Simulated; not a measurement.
**Silver, beta-Sn type under LDA: structure, energy and stiffness**

The plan for silver in the beta-Sn type structure: relax it, solve it on a dense k-mesh, switch on spin-orbit coupling, then scale the cell to 7 volumes from 88 to 112 % of the relaxed one and try a fit of the equation of state. The k-meshes are 13×13×9 for the relaxation; 21×21×11 for the dense run; 13×13×7 for spin-orbit coupling; 14×14×8 for the volumes.

Method: DFT LDA (PW92), plane waves (420 eV) with PAW, scalar-relativistic; PAW files made under PBE, frozen cores solved again for the functional.

## 1. Starting point

The structure is tetragonal, space group I4_1/amd (No. 141). Conventional cell: a = 5.081 Å, b = 5.081 Å, c = 2.774 Å, α = 90.00°, β = 90.00°, γ = 90.00°. Around Ag (site symmetry -4m2) lie 6 Ag at 2.63 to 2.77 Å.

Coordinates:

```
CELL_PARAMETERS angstrom
-2.54071 2.54071 1.38723
2.54071 -2.54071 1.38723
2.54071 2.54071 -1.38723
ATOMIC_POSITIONS crystal
Ag 0.00000 0.00000 0.00000
Ag 0.75000 0.25000 0.50000
```

## 2. Relaxing cell and atoms

Contents of input.yaml:

```yaml
crystal:
  lattice:
    - [-2.5407104621, 2.5407104621, 1.3872279123]
    - [2.5407104621, -2.5407104621, 1.3872279123]
    - [2.5407104621, 2.5407104621, -1.3872279123]
  atoms:
    - { symbol: Ag, position: [0.0, 0.0, 0.0] }
    - { symbol: Ag, position: [0.75, 0.25, 0.5] }
hamiltonian:
  xc: lda
  pseudopotentials:
    kind: paw
    paw:
      Ag: "pseudopotentials/Ag.paw"
basis:
  ecutwfc: 420
  fft_grid_basis: typed
kpoints:
  mp_grid: { grid: [13, 13, 9], shift: [0, 0, 0] }
magnetization:
  spin_polarized: false
scf:
  occupations: { method: fermi_dirac, width: 0.1 }
relax:
  max_steps: 60
  f_tol: 0.01
  cell: {}
```

The program printed:

```text
Warning: <dir> the record states the generating functional pbe (its physics header spells it `PBE`), which answers neither for hamiltonian.xc's functional nor for the lda family's — results may be inconsistent (PPs are generated against a specific XC)
Warning: crystal.symmetry: narrowed to the stabiliser of the k-point mesh — unitary ops 16 → 4; excluded 12 operations that carry a point of the 13×13×9 mesh (shift [0, 0, 0]) off the mesh (the run samples exactly the mesh kpoints.mp_grid names, as under crystal.symmetry.detect: false, and its converged state has the mesh's symmetry, not the crystal's; ε∞, the Born charges and the force constants of a linear response (`dielectric:` by the response, `phonons.method: dfpt`) are averaged over those of the crystal's operations that the state keeps within a tolerance, where `mesh_tensors`, `unaveraged_element` or `gamma_mean_max_change_ev_ang2` stands beside them; a row that `dielectric.field_direction` solves alone is averaged likewise, with nothing beside; a Γ-centred mesh of equal divisions is mapped onto itself by every operation and keeps the whole group, as does a half-shifted one under kpoints.further_shifts: images)
Warning: RAYON_NUM_THREADS=2 ignored (pool sized by the plan → 2); use --threads N
Engine: dft, x86_64-unknown-linux-gnu
Pseudopotentials: kind: paw
Pseudopotential: Ag, paw, valence charge 19, recommended cutoff 420 eV (normal), <dir>
Functional definition: SPW92
  exchange = slater_x
  correlation = pw_c
Crystal: 2 atoms, lattice volume = 35.819 Å³
Basis set: ecut = 420 eV, 725 PW (Γ)
Bands: 23, of which v1, the nominal top of the filled ones, is band 19 counted from 1 (18 counted from 0)
Symmetry: 4 space group operations
k-points: 413 of 1521
Non-local potential: Ag, projectors of the file, l = 0: 3, l = 1: 2, l = 2: 2, l = 3: 1
PAW form: soft (Blöchl's): semilocal exchange-correlation on the pseudo side does not see the compensation charge
PAW frozen core: Ag, regenerated for the run's functional, and the local potential with it (the file was generated under x = pbe(κ = 0.804, μ = 0.2195149727645171), c = pbe(β = 0.06672455060314922))
PAW one-centre angular grid: Ag, 590 points (default); XC on 64 Gauss nodes
Initial density: superposition of atomic densities (neutral atoms: chi_scale 0, normalization atom), corrected by the library's trained network
Initial wavefunctions: pseudopotential atomic-orbital guess
Functional: x = slater, c = lda
SCF iter   1: F=—  HF=-14915.710332 eV  |F-HF|=—  |Δ(HF+E_count)|=         —  Δρ=1.49e-2  dr2=6.77e-2  ethr=1.77e-3  ⟨swp⟩=4.7  Hψ=35094  notcnv=0
preconditioner: auto → Kerker (q_TF=auto, 2.755 Å⁻¹)  [metal: Δε(μ)=0.017 eV  Ē_g=10.653 eV  σ=0.100 eV  W_gap=0.04  n_scr=16 (ndim 8)  ℏωp=29.1 eV  f_vac=0.000  D(μ)=0.51/eV (n_scr^D=0)]
SCF iter   2: F=—  HF=-14915.692191 eV  |F-HF|=—  |Δ(HF+E_count)|=   1.81e-2  Δρ=4.54e-3  dr2=4.70e-3  ethr=1.78e-4  ⟨swp⟩=2.9  Hψ=18688  notcnv=0  defer=1
SCF iter   3: F=—  HF=-14915.690727 eV  |F-HF|=—  |Δ(HF+E_count)|=   1.46e-3  Δρ=1.76e-3  dr2=4.05e-4  ethr=1.24e-5  ⟨swp⟩=2.3  Hψ=12560  notcnv=0  defer=1
SCF iter   4: F=—  HF=-14915.690627 eV  |F-HF|=—  |Δ(HF+E_count)|=   9.93e-5  Δρ=1.85e-4  dr2=6.05e-6  ethr=1.06e-6  ⟨swp⟩=2.9  Hψ=19120  notcnv=0  defer=1
SCF iter   5: F=—  HF=-14915.690636 eV  |F-HF|=—  |Δ(HF+E_count)|=   8.59e-6  Δρ=2.97e-5  dr2=3.97e-7  ethr=1.59e-8  ⟨swp⟩=2.5  Hψ=16885  notcnv=0  defer=1
SCF iter   6: F=-14915.690636 eV  HF=-14915.690636 eV  |F-HF|=2.10e-9  |Δ(HF+E_count)|=   8.61e-8  Δρ=6.15e-6  dr2=1.43e-8  ethr=2.63e-10  ⟨swp⟩=4.0  Hψ=31289  notcnv=0
SCF 1 converged in 6 iterations: F = -14915.690636 eV  dr2 = 1.43e-8
relax step   1: F+E_penalty+E_count = -14915.69063574 eV  Δ(F+E_penalty+E_count) = +0.000e0 eV  max|allowed force component| = 5.165e-5 eV/Å  Δτ_max = 0.0000 Å  P = -1.510 GPa  Ω = 35.819 Å³  (6 SCF iters, dr2 threshold 1.00e-7 eV, accepted)
Crystal: 2 atoms, lattice volume = 34.767 Å³
Basis set: ecut = 420 eV, 693 PW (Γ)
Initial density: handed on by an earlier stage of this run
Initial wavefunctions: those handed on with the density
iter 1 solved again at ethr=1.05e-5 eV; its pass at ethr=3.10e-3 eV (dr2=4.01e-3 eV) is discarded
SCF iter   1: F=—  HF=-14915.714303 eV  |F-HF|=—  |Δ(HF+E_count)|=         —  Δρ=3.53e-3  dr2=3.92e-3  ethr=1.05e-5  ⟨swp⟩=1.9  Hψ=52120  notcnv=0
preconditioner: auto → Kerker (q_TF=auto, 2.769 Å⁻¹)  [metal: Δε(μ)=0.009 eV  Ē_g=11.003 eV  σ=0.100 eV  W_gap=0.02  n_scr=16 (ndim 8)  ℏωp=29.5 eV  f_vac=0.000  D(μ)=0.52/eV (n_scr^D=0)]
SCF iter   2: F=—  HF=-14915.713328 eV  |F-HF|=—  |Δ(HF+E_count)|=   9.75e-4  Δρ=1.59e-3  dr2=6.12e-4  ethr=1.03e-5  ⟨swp⟩=2.7  Hψ=14062  notcnv=0
SCF iter   3: F=—  HF=-14915.713165 eV  |F-HF|=—  |Δ(HF+E_count)|=   1.63e-4  Δρ=5.81e-4  dr2=7.73e-5  ethr=1.61e-6  ⟨swp⟩=1.6  Hψ=10982  notcnv=0
SCF iter   4: F=—  HF=-14915.713148 eV  |F-HF|=—  |Δ(HF+E_count)|=   1.70e-5  Δρ=1.17e-4  dr2=3.09e-6  ethr=2.03e-7  ⟨swp⟩=2.5  Hψ=15668  notcnv=0
SCF iter   5: F=—  HF=-14915.713147 eV  |F-HF|=—  |Δ(HF+E_count)|=   3.81e-7  Δρ=2.99e-5  dr2=2.48e-7  ethr=8.14e-9  ⟨swp⟩=2.4  Hψ=16377  notcnv=0
SCF iter   6: F=-14915.713147 eV  HF=-14915.713147 eV  |F-HF|=1.51e-10  |Δ(HF+E_count)|=   4.40e-8  Δρ=2.94e-6  dr2=1.91e-9  ethr=5.26e-10  ⟨swp⟩=4.0  Hψ=30925  notcnv=0
SCF 2 converged in 6 iterations: F = -14915.713147 eV  dr2 = 1.91e-9
relax step   2: F+E_penalty+E_count = -14915.71314719 eV  Δ(F+E_penalty+E_count) = -2.251e-2 eV  max|allowed force component| = 1.154e-3 eV/Å  Δτ_max = 0.0004 Å  P = +1.805 GPa  Ω = 34.767 Å³  energy of the carried Pulay correction = +1.279e-4 eV  (6 SCF iters, dr2 threshold 2.00e-7 eV, accepted)
Crystal: 2 atoms, lattice volume = 35.455 Å³
Basis set: ecut = 420 eV, 697 PW (Γ)
iter 1 solved again at ethr=3.37e-6 eV; its pass at ethr=3.10e-3 eV (dr2=1.28e-3 eV) is discarded
SCF iter   1: F=—  HF=-14915.717046 eV  |F-HF|=—  |Δ(HF+E_count)|=         —  Δρ=1.87e-3  dr2=1.37e-3  ethr=3.37e-6  ⟨swp⟩=1.6  Hψ=46589  notcnv=0
preconditioner: auto → Kerker (q_TF=auto, 2.760 Å⁻¹)  [metal: Δε(μ)=0.012 eV  Ē_g=10.884 eV  σ=0.100 eV  W_gap=0.03  n_scr=16 (ndim 8)  ℏωp=29.3 eV  f_vac=0.000  D(μ)=0.51/eV (n_scr^D=0)]
SCF iter   2: F=—  HF=-14915.716690 eV  |F-HF|=—  |Δ(HF+E_count)|=   3.56e-4  Δρ=8.08e-4  dr2=2.08e-4  ethr=3.37e-6  ⟨swp⟩=2.6  Hψ=13671  notcnv=0
SCF iter   3: F=—  HF=-14915.716630 eV  |F-HF|=—  |Δ(HF+E_count)|=   6.03e-5  Δρ=3.20e-4  dr2=2.73e-5  ethr=5.48e-7  ⟨swp⟩=1.8  Hψ=11623  notcnv=0
SCF iter   4: F=—  HF=-14915.716621 eV  |F-HF|=—  |Δ(HF+E_count)|=   9.27e-6  Δρ=6.15e-5  dr2=8.50e-7  ethr=7.17e-8  ⟨swp⟩=2.5  Hψ=16841  notcnv=0
SCF iter   5: F=-14915.716621 eV  HF=-14915.716621 eV  |F-HF|=4.14e-8  |Δ(HF+E_count)|=   3.27e-8  Δρ=1.58e-5  dr2=7.87e-8  ethr=5.26e-10  ⟨swp⟩=4.0  Hψ=30986  notcnv=0
SCF 3 converged in 5 iterations: F = -14915.716621 eV  dr2 = 7.87e-8
relax step   3: F+E_penalty+E_count = -14915.71662052 eV  Δ(F+E_penalty+E_count) = -3.473e-3 eV  max|allowed force component| = 2.437e-3 eV/Å  Δτ_max = 0.0005 Å  P = -0.554 GPa  Ω = 35.455 Å³  energy of the carried Pulay correction = +4.274e-5 eV  (5 SCF iters, dr2 threshold 2.00e-7 eV, accepted)
[... from here on, the SCF cycles and remarks between the steps are left out ...]
relax step   4: F+E_penalty+E_count = -14915.71706822 eV  Δ(F+E_penalty+E_count) = -4.477e-4 eV  max|allowed force component| = 2.821e-3 eV/Å  Δτ_max = 0.0009 Å  P = -0.031 GPa  Ω = 35.291 Å³  energy of the carried Pulay correction = +6.298e-5 eV  (4 SCF iters, dr2 threshold 2.00e-7 eV, accepted)
relax step   5: F+E_penalty+E_count = -14915.72419811 eV  Δ(F+E_penalty+E_count) = -7.130e-3 eV  max|allowed force component| = 1.303e-2 eV/Å  Δτ_max = 0.0179 Å  P = +0.717 GPa  Ω = 35.022 Å³  energy of the carried Pulay correction = +9.572e-5 eV  (6 SCF iters, dr2 threshold 7.28e-8 eV, accepted)
relax step   6: F+E_penalty+E_count = -14915.75571274 eV  Δ(F+E_penalty+E_count) = -3.151e-2 eV  max|allowed force component| = 3.058e-2 eV/Å  Δτ_max = 0.0250 Å  P = +1.340 GPa  Ω = 34.645 Å³  energy of the carried Pulay correction = +1.419e-4 eV  (6 SCF iters, dr2 threshold 2.00e-7 eV, accepted)
relax step   7: F+E_penalty+E_count = -14915.81409541 eV  Δ(F+E_penalty+E_count) = -5.838e-2 eV  max|allowed force component| = 5.288e-2 eV/Å  Δτ_max = 0.0255 Å  P = +2.543 GPa  Ω = 33.894 Å³  energy of the carried Pulay correction = +2.364e-4 eV  (6 SCF iters, dr2 threshold 2.00e-7 eV, accepted)
relax step   8: F+E_penalty+E_count = -14915.88267906 eV  Δ(F+E_penalty+E_count) = -6.858e-2 eV  max|allowed force component| = 5.361e-2 eV/Å  Δτ_max = 0.0254 Å  P = +1.757 GPa  Ω = 33.451 Å³  energy of the carried Pulay correction = +2.926e-4 eV  (5 SCF iters, dr2 threshold 2.00e-7 eV, accepted)
relax step   9: F+E_penalty+E_count = -14915.96081703 eV  Δ(F+E_penalty+E_count) = -7.814e-2 eV  max|allowed force component| = 5.194e-2 eV/Å  Δτ_max = 0.0233 Å  P = +0.776 GPa  Ω = 32.770 Å³  energy of the carried Pulay correction = +3.811e-4 eV  (6 SCF iters, dr2 threshold 2.00e-7 eV, accepted)
relax step  10: F+E_penalty+E_count = -14916.02343461 eV  Δ(F+E_penalty+E_count) = -6.262e-2 eV  max|allowed force component| = 6.321e-2 eV/Å  Δτ_max = 0.0200 Å  P = +0.490 GPa  Ω = 31.931 Å³  energy of the carried Pulay correction = +4.931e-4 eV  (6 SCF iters, dr2 threshold 2.00e-7 eV, accepted)
relax step  11: F+E_penalty+E_count = -14916.05785699 eV  Δ(F+E_penalty+E_count) = -3.442e-2 eV  max|allowed force component| = 7.284e-3 eV/Å  Δτ_max = 0.0165 Å  P = -0.448 GPa  Ω = 31.542 Å³  energy of the carried Pulay correction = +5.458e-4 eV  (5 SCF iters, dr2 threshold 2.00e-7 eV, accepted)
relax step  12: F+E_penalty+E_count = -14916.06175621 eV  Δ(F+E_penalty+E_count) = -3.899e-3 eV  max|allowed force component| = 2.968e-2 eV/Å  Δτ_max = 0.0107 Å  P = -0.523 GPa  Ω = 31.695 Å³  energy of the carried Pulay correction = +5.251e-4 eV  (5 SCF iters, dr2 threshold 2.00e-7 eV, accepted)
relax step  13: F+E_penalty+E_count = -14916.05777866 eV  Δ(F+E_penalty+E_count) = +3.978e-3 eV  max|allowed force component| = 7.324e-3 eV/Å  Δτ_max = 0.0831 Å  P = -1.655 GPa  Ω = 31.870 Å³  energy of the carried Pulay correction = +4.999e-4 eV  (6 SCF iters, dr2 threshold 2.00e-7 eV, rejected (line search))
relax step  14: F+E_penalty+E_count = -14916.06481890 eV  Δ(F+E_penalty+E_count) = -3.063e-3 eV  max|allowed force component| = 1.469e-2 eV/Å  Δτ_max = 0.0407 Å  P = +0.388 GPa  Ω = 31.542 Å³  energy of the carried Pulay correction = +5.457e-4 eV  (8 SCF iters, accepted)
relax step  15: F+E_penalty+E_count = -14916.06473104 eV  Δ(F+E_penalty+E_count) = +8.786e-5 eV  max|allowed force component| = 2.428e-2 eV/Å  Δτ_max = 0.0245 Å  P = -0.310 GPa  Ω = 31.746 Å³  energy of the carried Pulay correction = +5.180e-4 eV  (5 SCF iters, dr2 threshold 2.00e-7 eV, rejected (line search))
relax step  16: F+E_penalty+E_count = -14916.06507529 eV  Δ(F+E_penalty+E_count) = -2.564e-4 eV  max|allowed force component| = 3.131e-3 eV/Å  Δτ_max = 0.0090 Å  P = -0.028 GPa  Ω = 31.643 Å³  energy of the carried Pulay correction = +5.320e-4 eV  (7 SCF iters, accepted)
relax step  17: F+E_penalty+E_count = -14916.06512058 eV  Δ(F+E_penalty+E_count) = -4.529e-5 eV  max|allowed force component| = 5.410e-4 eV/Å  Δτ_max = 0.0066 Å  P = -0.016 GPa  Ω = 31.651 Å³  energy of the carried Pulay correction = +5.308e-4 eV  (5 SCF iters, dr2 threshold 1.71e-8 eV, accepted)
relax step  18: F+E_penalty+E_count = -14916.06512419 eV  Δ(F+E_penalty+E_count) = -3.610e-6 eV  max|allowed force component| = 7.165e-5 eV/Å  Δτ_max = 0.0016 Å  P = +0.021 GPa  Ω = 31.652 Å³  energy of the carried Pulay correction = +5.307e-4 eV  (4 SCF iters, dr2 threshold 7.54e-9 eV, accepted)
relax step  19: F+E_penalty+E_count = -14916.06512465 eV  Δ(F+E_penalty+E_count) = -4.629e-7 eV  max|allowed force component| = 1.712e-4 eV/Å  Δτ_max = 0.0007 Å  P = -0.005 GPa  Ω = 31.655 Å³  energy of the carried Pulay correction = +5.303e-4 eV  (3 SCF iters, dr2 threshold 7.05e-9 eV, accepted)
relax step  20: F+E_penalty+E_count = -14916.15857138 eV  Δ(F+E_penalty+E_count) = -9.345e-2 eV  max|allowed force component| = 4.441e-3 eV/Å  Δτ_max = 0.0000 Å  P = +4.230 GPa  Ω = 31.655 Å³  stress off target by 1.18e1 GPa  SCF on the basis re-selected at this cell (its energy is not comparable with the rows above)  (7 SCF iters)
relax step  21: F+E_penalty+E_count = -14916.21862388 eV  Δ(F+E_penalty+E_count) = -6.005e-2 eV  max|allowed force component| = 2.471e-2 eV/Å  Δτ_max = 0.0317 Å  P = +2.650 GPa  Ω = 31.782 Å³  energy of the carried Pulay correction = -1.256e-5 eV  (5 SCF iters, dr2 threshold 2.00e-7 eV, accepted)
relax step  22: F+E_penalty+E_count = -14916.26075165 eV  Δ(F+E_penalty+E_count) = -4.213e-2 eV  max|allowed force component| = 4.026e-2 eV/Å  Δτ_max = 0.0484 Å  P = +1.332 GPa  Ω = 31.935 Å³  energy of the carried Pulay correction = -2.885e-5 eV  (5 SCF iters, dr2 threshold 2.00e-7 eV, accepted)
relax step  23: F+E_penalty+E_count = -14916.29688368 eV  Δ(F+E_penalty+E_count) = -3.613e-2 eV  max|allowed force component| = 6.912e-3 eV/Å  Δτ_max = 0.0922 Å  P = +0.528 GPa  Ω = 31.937 Å³  energy of the carried Pulay correction = -2.714e-5 eV  (6 SCF iters, dr2 threshold 2.00e-7 eV, accepted)
relax step  24: F+E_penalty+E_count = -14916.30537919 eV  Δ(F+E_penalty+E_count) = -8.496e-3 eV  max|allowed force component| = 4.257e-3 eV/Å  Δτ_max = 0.0350 Å  P = -0.437 GPa  Ω = 32.022 Å³  energy of the carried Pulay correction = -3.610e-5 eV  (5 SCF iters, dr2 threshold 2.00e-7 eV, accepted)
relax step  25: F+E_penalty+E_count = -14916.30689843 eV  Δ(F+E_penalty+E_count) = -1.519e-3 eV  max|allowed force component| = 2.305e-5 eV/Å  Δτ_max = 0.0004 Å  P = -0.088 GPa  Ω = 31.975 Å³  energy of the carried Pulay correction = -3.027e-5 eV  (3 SCF iters, dr2 threshold 2.00e-7 eV, accepted)
relax step  26: F+E_penalty+E_count = -14916.30690992 eV  Δ(F+E_penalty+E_count) = -1.149e-5 eV  max|allowed force component| = 2.443e-4 eV/Å  Δτ_max = 0.0004 Å  P = -0.027 GPa  Ω = 31.961 Å³  energy of the carried Pulay correction = -2.825e-5 eV  (3 SCF iters, dr2 threshold 5.51e-8 eV, accepted)
relax step  27: F+E_penalty+E_count = -14916.31145816 eV  Δ(F+E_penalty+E_count) = -4.548e-3 eV  max|allowed force component| = 7.041e-4 eV/Å  Δτ_max = 0.0000 Å  P = +0.343 GPa  Ω = 31.961 Å³  stress off target by 9.89e-1 GPa  SCF on the basis re-selected at this cell (its energy is not comparable with the rows above)  (7 SCF iters)
relax step  28: F+E_penalty+E_count = -14916.31225906 eV  Δ(F+E_penalty+E_count) = -8.009e-4 eV  max|allowed force component| = 9.228e-4 eV/Å  Δτ_max = 0.0034 Å  P = +0.043 GPa  Ω = 32.029 Å³  energy of the carried Pulay correction = -9.247e-6 eV  (4 SCF iters, dr2 threshold 2.00e-7 eV, accepted)
relax step  29: F+E_penalty+E_count = -14916.31227683 eV  Δ(F+E_penalty+E_count) = -1.777e-5 eV  max|allowed force component| = 5.000e-4 eV/Å  Δτ_max = 0.0010 Å  P = -0.006 GPa  Ω = 32.040 Å³  energy of the carried Pulay correction = -1.082e-5 eV  (3 SCF iters, dr2 threshold 4.45e-8 eV, accepted)
iter 1 solved again at ethr=6.11e-10 eV; its pass at ethr=3.10e-3 eV (dr2=2.32e-7 eV) is discarded
SCF iter   1: F=—  HF=-14916.312285 eV  |F-HF|=—  |Δ(HF+E_count)|=         —  Δρ=1.86e-5  dr2=4.43e-8  ethr=6.11e-10  ⟨swp⟩=4.1  Hψ=67610  notcnv=0
SCF iter   2: F=—  HF=-14916.312285 eV  |F-HF|=—  |Δ(HF+E_count)|=   6.66e-9  Δρ=9.78e-6  dr2=1.18e-8  ethr=1.17e-10  ⟨swp⟩=2.1  Hψ=13965  notcnv=0
SCF iter   3: F=—  HF=-14916.312285 eV  |F-HF|=—  |Δ(HF+E_count)|=   3.63e-9  Δρ=2.35e-6  dr2=1.24e-9  ethr=3.11e-11  ⟨swp⟩=2.0  Hψ=13830  notcnv=0
SCF iter   4: F=—  HF=-14916.312285 eV  |F-HF|=—  |Δ(HF+E_count)|=  1.20e-10  Δρ=5.67e-7  dr2=3.63e-11  ethr=3.27e-12  ⟨swp⟩=2.5  Hψ=14013  notcnv=0
SCF iter   5: F=-14916.312285 eV  HF=-14916.312285 eV  |F-HF|=3.64e-12  |Δ(HF+E_count)|=  1.64e-11  Δρ=6.02e-8  dr2=1.03e-12  ethr=1.00e-12  ⟨swp⟩=4.7  Hψ=35034  notcnv=0
SCF 30 converged in 5 iterations: F = -14916.312285 eV  dr2 = 1.03e-12
relax step  30: F+E_penalty+E_count = -14916.31228497 eV  Δ(F+E_penalty+E_count) = -8.133e-6 eV  max|allowed force component| = 4.549e-4 eV/Å  Δτ_max = 0.0000 Å  P = -0.007 GPa  Ω = 32.040 Å³  stress off target by 1.08e-2 GPa  SCF on the basis re-selected at this cell (its energy is not comparable with the rows above)  (5 SCF iters)
basis re-selected at this cell: Δ(F+E_penalty+E_count) = -8.133e-6 eV, ΔP = -0.001 GPa vs the last step (what re-selecting the basis moved, of the pressure what is left beyond the Pulay correction that the steps carried, after the strain that the cell walked since its last selection, with what the two solves' SCF thresholds leave and, on support functions, any second-order correction that the steps lacked; it is no measure of the basis error at this ecutwfc). This SCF's stress stands 1.08e-2 GPa from its target on what of the cell is left free (relax.cell.stress_tol is 5.00e-2 GPa) and its largest allowed force component is 4.55e-4 eV/Å (relax.f_tol is 1.00e-2 eV/Å): within both
SCF converged after 5 iterations
Free energy (F): -14916.312285 eV
Harris-Foulkes:  -14916.312285 eV  (|F-HF|=3.64e-12)
Internal energy: -14916.301033 eV  (E = F + TS)
E sigma→0 (E₀):  -14916.306659 eV
Entropy (-TS):   -0.011252 eV (-5.626 meV/atom)
Fermi energy:    18.448613 eV
--- Per-component energies (eV) ---
  E_band       = -431.879879
  E_kinetic    = 1056.706553
  E_local      = -4200.759235  (includes V_loc(G=0)·N_el)
  E_nonlocal   = 172.369106
  E_hartree    = 1918.131735
  E_xc         = -368.659617
  E_vxc        = -470.908575  (∫ρ·V_xc dr)
  E_paw        = -7540.093829  (= ΣΔE_a)
  E_vpaw       = -825.551656  (= ΣTr[D̂ρ^β])
  E_aug_tail   = 0.000488  (compensation charges beyond the density's cutoff)
  E_ewald      = -5955.445849
  E_core_change = 1.449615  (= ΣΔE_core)
  E_smearing   = -0.011252  (= −TS)
  E_closure    = 0.000000  (closes the sum)
  Σ components = -14916.312285   (vs F -14916.312285, Δ=0.00e0)
--- Forces (eV/Å), atoms counted from 1 ---
  atom   1  Ag    -0.00045489     0.00045489     0.00000000
  atom   2  Ag     0.00045489    -0.00045489     0.00000000
  max |Σ_I F_I| component: 0.00e0 eV/Å
--- Stress (GPa, compression-positive) ---
       -0.007699       0.001363       0.003013
        0.001363      -0.007699       0.003013
        0.003013       0.003013      -0.006745
  P = ⅓ Tr σ = -0.0074 GPa (-0.074 kbar)
--- Relaxed structure (27 steps of the walk, 25 accepted, 3 SCFs on fresh bases) ---
  F+E_penalty+E_count = -14916.31228497 eV   max|allowed force component| = 4.549e-4 eV/Å   (the final SCF, on the basis selected at the relaxed cell)
  cell:  # Å, volume = 32.0403 Å³
    - [-1.5579871641432341, 1.8901412976997, 1.3877850796772866]
    - [1.8901412976997, -1.5579871641432341, 1.3877850796772866]
    - [3.2545364476645835, 3.2545364476645835, -0.7794441757248209]
  atoms:
    - { symbol: Ag, position: [0.041586237676007935, -0.041586237676007935, 0.0] }
    - { symbol: Ag, position: [0.7084137623239921, 0.2915862376760079, 0.5] }
```

Run time: 78 s. Hardware: 2 threads of an x86-64 CPU, shared host; peak memory 0.57 GiB.

The steps of the relaxation:

| step | energy change (meV/atom) | largest force (eV/Å) | pressure (GPa) | volume (Å³/atom) | accepted |
| --- | --- | --- | --- | --- | --- |
| 1 | 0.00 | 0.0001 | -1.51 | 17.910 | yes |
| 2 | -11.26 | 0.0012 | 1.81 | 17.383 | yes |
| 3 | -12.99 | 0.0024 | -0.55 | 17.728 | yes |
| 4 | -13.22 | 0.0028 | -0.03 | 17.645 | yes |
| 5 | -16.78 | 0.0130 | 0.72 | 17.511 | yes |
| 6 | -32.54 | 0.0306 | 1.34 | 17.323 | yes |
| 7 | -61.73 | 0.0529 | 2.54 | 16.947 | yes |
| 8 | -96.02 | 0.0536 | 1.76 | 16.725 | yes |
| 9 | -135.09 | 0.0519 | 0.78 | 16.385 | yes |
| 10 | -166.40 | 0.0632 | 0.49 | 15.965 | yes |
| 11 | -183.61 | 0.0073 | -0.45 | 15.771 | yes |
| 12 | -185.56 | 0.0297 | -0.52 | 15.847 | yes |
| 13 | -183.57 | 0.0073 | -1.66 | 15.935 | no |
| 14 | -187.09 | 0.0147 | 0.39 | 15.771 | yes |
| 15 | -187.05 | 0.0243 | -0.31 | 15.873 | no |
| 16 | -187.22 | 0.0031 | -0.03 | 15.821 | yes |
| 17 | -187.24 | 0.0005 | -0.02 | 15.825 | yes |
| 18 | -187.24 | 0.0001 | 0.02 | 15.826 | yes |
| 19 | -187.24 | 0.0002 | -0.01 | 15.827 | yes |
| 20 | -233.97 | 0.0044 | 4.23 | 15.827 | yes |
| 21 | -263.99 | 0.0247 | 2.65 | 15.891 | yes |
| 22 | -285.06 | 0.0403 | 1.33 | 15.968 | yes |
| 23 | -303.12 | 0.0069 | 0.53 | 15.969 | yes |
| 24 | -307.37 | 0.0043 | -0.44 | 16.011 | yes |
| 25 | -308.13 | 0.0000 | -0.09 | 15.987 | yes |
| 26 | -308.14 | 0.0002 | -0.03 | 15.981 | yes |
| 27 | -310.41 | 0.0007 | 0.34 | 15.981 | yes |
| 28 | -310.81 | 0.0009 | 0.04 | 16.015 | yes |
| 29 | -310.82 | 0.0005 | -0.01 | 16.020 | yes |
| 30 | -310.82 | 0.0005 | -0.01 | 16.020 | yes |

Steps that repeat a cell are solved on a basis chosen anew, so their changes of energy are no gain of the relaxation.

Changes in the cell that was computed:

|  | before | after | change |
| --- | --- | --- | --- |
| a (Å) | 3.852 | 2.815 | -26.9 % |
| b (Å) | 3.852 | 2.815 | -26.9 % |
| c (Å) | 3.852 | 4.668 | +21.2 % |
| α (°) | 97.45 | 90.00 | -7.6 % |
| β (°) | 97.45 | 90.00 | -7.6 % |
| γ (°) | 137.78 | 120.01 | -12.9 % |
| volume (Å³/atom) | 17.910 | 16.020 | -10.6 % |
| shortest distance (Å) | 2.634 | 2.815 | +6.9 % |
| space group (spins left aside) | I4_1/amd | P6_3/mmc | changed |

[end of part 1 of 2]
